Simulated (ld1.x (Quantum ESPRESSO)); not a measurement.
# Pt: generating and testing a PAW potential

Task: generate the file, and judge it by its errors in other configurations, its logarithmic derivatives, its ghosts and its cutoff.

The numbers are computed with ld1.x (Quantum ESPRESSO) 7.5 (PBEsol, scalar-relativistic, spin-unpolarised reference atom).

## Step 1: The design

Typed settings, in words:

```
element                 : platinum (Pt, Z = 78)
type                    : PAW
frozen core             : [Kr] 4d10 4f14
valence charge          : 18
reference configuration : 5s2 5p6 5d9 6s1 6p0
partial waves           : 5s (bound): rcut 1.20, rcutus 1.45 bohr; 6s (bound): rcut 1.20, rcutus 1.45 bohr; 5p (bound): rcut 1.55, rcutus 1.70 bohr; 6p (bound, empty): rcut 1.55, rcutus 1.70 bohr; 5d (bound): rcut 1.80, rcutus 2.05 bohr; 5d channel at 3.95 Ry: rcut 1.80, rcutus 2.05 bohr
local potential         : all-electron potential smoothed inside 1.55 bohr (lloc = -1)
core correction         : Bessel-smoothed model core inside 0.85 bohr
augmentation charge     : BESSEL, radius 1.10 bohr
```

The nodes and maxima of the atom's own shells, from an earlier all-electron run, set the scale for the radii.

All-electron outer shells of the reference configuration (PBEsol, scalar-relativistic, ld1.x):

```tsv
shell	level (eV)	outermost node (bohr)	outermost maximum (bohr)
4d	-306.68	0.20	0.42
5s	-101.88	0.49	0.87
4f	-70.14	–	0.38
5p	-56.04	0.53	0.98
5d	-6.17	0.57	1.26
6s	-5.70	1.14	2.38
6p	-0.78	1.36	3.60
```

## Step 2: Generation

Contents of Pt.in:

```
 &input
   title='Pt', zed=78., rel=1, dft='PBESOL', iswitch=3,
   config='[Xe] 4f14 5d9 6s1 6p0',
   nld=3, rlderiv=2.25, eminld=-9.0, emaxld=5.0, deld=0.04
 /
 &inputp
   pseudotype=3, lpaw=.true., tm=.true., lloc=-1, rcloc=1.55,
   nlcc=.true., new_core_ps=.true., rcore=0.85,
   which_augfun='BESSEL', rmatch_augfun=1.10,
   file_pseudopw='Pt.UPF', file_wfcaegen='ae.wfc', file_wfcncgen='nc.wfc', file_beta='beta', file_chi='chi', file_wfcusgen='us.wfc'
 /
6
5S  1  0   2.00   0.00  1.20  1.45  0.0
6S  2  0   1.00   0.00  1.20  1.45  0.0
5P  2  1   6.00   0.00  1.55  1.70  0.0
6P  3  1   0.00   0.00  1.55  1.70  0.0
5D  3  2   9.00   0.00  1.80  2.05  0.0
5D  3  2   0.00   3.95  1.80  2.05  0.0
 &test
   configts(1)='5s2 5p6 5d9 6s1 6p0'
 /
```

On the command line:

```
$ ld1.x < Pt.in > Pt.out
```

Output in Pt.out (without the banner and most projector matrices):

```text
     Program LD1 v.7.5
     --------------------------- All-electron run ----------------------------

     Pt
     scalar relativistic calculation

     atomic number is 78.00
     dft =PBESOL   lsd =0 sic =0 latt =0  beta=0.20 tr2=1.0E-14
     Exchange-correlation= PBESOL
                           (   1   4  10   8   0   0   0)
     mesh =1277 r(mesh) =  98.81913 a.u. xmin = -7.00 dx = 0.01250
     1 Ry =  13.60569312 eV, c = 137.03599908

     n l     nl                  e(Ry)          e(Ha)          e(eV)
     1 0     1S 1( 2.00)     -5763.1273     -2881.5637    -78411.3417
     2 0     2S 1( 2.00)     -1012.4421      -506.2211    -13774.9768
     2 1     2P 1( 6.00)      -877.4235      -438.7117    -11937.9549
     3 0     3S 1( 2.00)      -237.8008      -118.9004     -3235.4442
     3 1     3P 1( 6.00)      -198.4911       -99.2456     -2700.6090
     4 0     4S 1( 2.00)       -51.0745       -25.5373      -694.9040
     4 1     4P 1( 6.00)       -38.1844       -19.0922      -519.5247
     3 2     3D 1(10.00)      -155.8772       -77.9386     -2120.8178
     5 0     5S 1( 2.00)        -7.4881        -3.7441      -101.8808
     5 1     5P 1( 6.00)        -4.1189        -2.0594       -56.0404
     4 2     4D 1(10.00)       -22.5406       -11.2703      -306.6800
     4 3     4F 1(14.00)        -5.1551        -2.5776       -70.1388
     5 2     5D 1( 9.00)        -0.4533        -0.2266        -6.1670
     6 0     6S 1( 1.00)        -0.4187        -0.2094        -5.6971
     6 1     6P 1( 0.00)        -0.0572        -0.0286        -0.7784

     final scf error:  7.2E-15 reached in  42 iterations

     Etot =  -36816.733068 Ry,  -18408.366534 Ha, -500917.171913 eV

     Ekin =   41068.331095 Ry,   20534.165548 Ha,  558763.109956 eV
     Encl =  -91511.185894 Ry,  -45755.592947 Ha,-1245073.112596 eV
     Eh   =   14324.191135 Ry,    7162.095568 Ha,  194890.548824 eV
     Exc  =    -698.069405 Ry,    -349.034702 Ha,   -9497.718098 eV

     normalization and overlap integrals

     s(1S/1S) =  1.000000  <r> =   0.0171  <r2> =    0.0004  r(max) =   0.0106
     s(2S/2S) =  1.000000  <r> =   0.0724  <r2> =    0.0062  r(max) =   0.0612
     s(2P/2P) =  1.000000  <r> =   0.0652  <r2> =    0.0052  r(max) =   0.0507
     s(3S/3S) =  1.000000  <r> =   0.1871  <r2> =    0.0401  r(max) =   0.1726
     s(3P/3P) =  1.000000  <r> =   0.1882  <r2> =    0.0411  r(max) =   0.1726
     s(4S/4S) =  1.000000  <r> =   0.4151  <r2> =    0.1945  r(max) =   0.3890
     s(4P/4P) =  1.000000  <r> =   0.4420  <r2> =    0.2221  r(max) =   0.4089
     s(3D/3D) =  1.000000  <r> =   0.1705  <r2> =    0.0340  r(max) =   0.1396
     s(5S/5S) =  1.000000  <r> =   0.9521  <r2> =    1.0177  r(max) =   0.8657
     s(5P/5P) =  1.000000  <r> =   1.1044  <r2> =    1.3820  r(max) =   0.9810
     s(4D/4D) =  1.000000  <r> =   0.4683  <r2> =    0.2536  r(max) =   0.4193
     s(4F/4F) =  1.000000  <r> =   0.5162  <r2> =    0.3248  r(max) =   0.3842
     s(5D/5D) =  1.000000  <r> =   1.6986  <r2> =    3.5132  r(max) =   1.2596
     s(6S/6S) =  1.000000  <r> =   2.9113  <r2> =    9.7729  r(max) =   2.3828
     s(6P/6P) =  1.000000  <r> =   5.0409  <r2> =   31.0227  r(max) =   3.5995

     ------------------------ End of All-electron run ------------------------

     --------------------- Generating PAW atomic setup --------------------

      Generating local potential from pseudized AE potential:
      Matching radius rcloc =   1.5500

      Local pseudo, rcloc= 1.558 Estimated cut-off energy=    10.51 Ry

      Computing core charge for nlcc:

       r > 0.85 : true rho core
      Core charge pseudized with two Bessel functions
      Integrated core pseudo-charge :  22.80
      Wfc-us  5S rcutus= 1.445  Estimated cut-off energy=    26.22 Ry
      Wfc-us  6S rcutus= 1.445  Estimated cut-off energy=    51.75 Ry
      Wfc-us  5P rcutus= 1.679  Estimated cut-off energy=    30.25 Ry
      Wfc-us  6P rcutus= 1.679  Estimated cut-off energy=    54.98 Ry
      Wfc-us  5D rcutus= 2.051  Estimated cut-off energy=    27.70 Ry
      Wfc-us  5D rcutus= 2.051  Estimated cut-off energy=    23.97 Ry

     Required augmentation: BESSEL   radius:    1.100000
     Suggested rho cutoff for augmentation:  80.35 Ry

     Estimated PAW energy = -906.062746 Ryd

     The PAW screened D coefficients
    14.07437     5.26191     0.00000     0.00000     0.00000     0.00000
     5.26191     1.87748     0.00000     0.00000     0.00000     0.00000
     0.00000     0.00000     1.15907     0.87301     0.00000     0.00000
     0.00000     0.00000     0.87301     0.22225     0.00000     0.00000
     0.00000     0.00000     0.00000     0.00000    -0.11381     0.06575
     0.00000     0.00000     0.00000     0.00000     0.06575     0.63828

     The PAW descreened D coefficients (US)
    -0.60616    -0.57644     0.00000     0.00000     0.00000     0.00000
    -0.57644    -0.47918     0.00000     0.00000     0.00000     0.00000
     0.00000     0.00000     1.36164    -0.79409     0.00000     0.00000
     0.00000     0.00000    -0.79409    -0.58260     0.00000     0.00000
     0.00000     0.00000     0.00000     0.00000     3.39071     4.14703
     0.00000     0.00000     0.00000     0.00000     4.14703     3.59785

     ------------------- End of pseudopotential generation -------------------

     [... the all-electron block is printed once more ...]


     Computing logarithmic derivative in   2.25255
     Computing logarithmic derivative in   2.25255
     Computing the partial wave expansion
     R is outside the sphere for l=    0 j= 0.00
     R is outside the sphere for l=    0 j= 0.00
     R is outside the sphere for l=    1 j= 0.00
     R is outside the sphere for l=    1 j= 0.00
     R is outside the sphere for l=    2 j= 0.00
     R is outside the sphere for l=    2 j= 0.00

     ---------------------- Testing the pseudopotential ----------------------

     Pt
     scalar relativistic calculation

     atomic number is 78.00   valence charge is 18.00
     dft = SLA  PW   PSX  PSC   lsd =0 sic =0 latt =0  beta=0.20 tr2=1.0E-14
     mesh =1277 r(mesh) =  98.81913 xmin = -7.00 dx = 0.01250

     n l     nl             e AE (Ry)        e PS (Ry)    De AE-PS (Ry)
     1 0     5S   1( 2.00)       -7.48810       -7.48805       -0.00006
     2 1     5P   1( 6.00)       -4.11890       -4.11887       -0.00002
     3 2     5D   1( 9.00)       -0.45326       -0.45324       -0.00002
     2 0     6S   1( 1.00)       -0.41873       -0.41872       -0.00001
     3 1     6P   1( 0.00)       -0.05721       -0.05722        0.00001

     eps = 1.3E-15  iter =  8

     Etot =  -36816.733068 Ry,  -18408.366534 Ha, -500917.171913 eV
     Etotps =  -906.062731 Ry,    -453.031365 Ha,  -12327.611464 eV

     Ekin =     413.372109 Ry,     206.686054 Ha,    5624.214058 eV
     Encl =    -824.956828 Ry,    -412.478414 Ha,  -11224.109447 eV
     Ehrt =     203.591745 Ry,     101.795873 Ha,    2770.006807 eV
     Ecxc =    -698.069756 Ry,    -349.034878 Ha,   -9497.722882 eV
     (Ecc =     -82.952817 Ry,     -41.476408 Ha,   -1128.630567 eV)

     ---------------------- End of pseudopotential test ----------------------
```

Wall time 3 s (1 thread of Neoverse-V1, shared host). (Generation and the later configuration tests together.)

Partial waves on a coarse radial grid (AE all-electron, PS pseudo):

```tsv
r (bohr)	6p AE	6p PS
0.103	-0.0504	-0.0166
0.205	-0.0108	-0.0623
0.308	0.0963	-0.1284
0.410	0.0834	-0.2000
0.513	0.0013	-0.2643
0.615	-0.0841	-0.3078
0.718	-0.1439	-0.3241
0.820	-0.1706	-0.3111
0.923	-0.1687	-0.2724
1.025	-0.1456	-0.2163
1.128	-0.1082	-0.1505
1.230	-0.0631	-0.0843
1.332	-0.0142	-0.0223
1.435	0.0359	0.0340
1.538	0.0848	0.0846
1.640	0.1306	0.1306
1.743	0.1738	0.1738
1.845	0.2131	0.2131
1.948	0.2491	0.2491
2.050	0.2813	0.2813
2.153	0.3103	0.3103
2.255	0.3359	0.3359
2.358	0.3586	0.3586
2.460	0.3783	0.3783
2.562	0.3954	0.3954
2.665	0.4103	0.4103
```

(Part 1 of 2 ends here.)
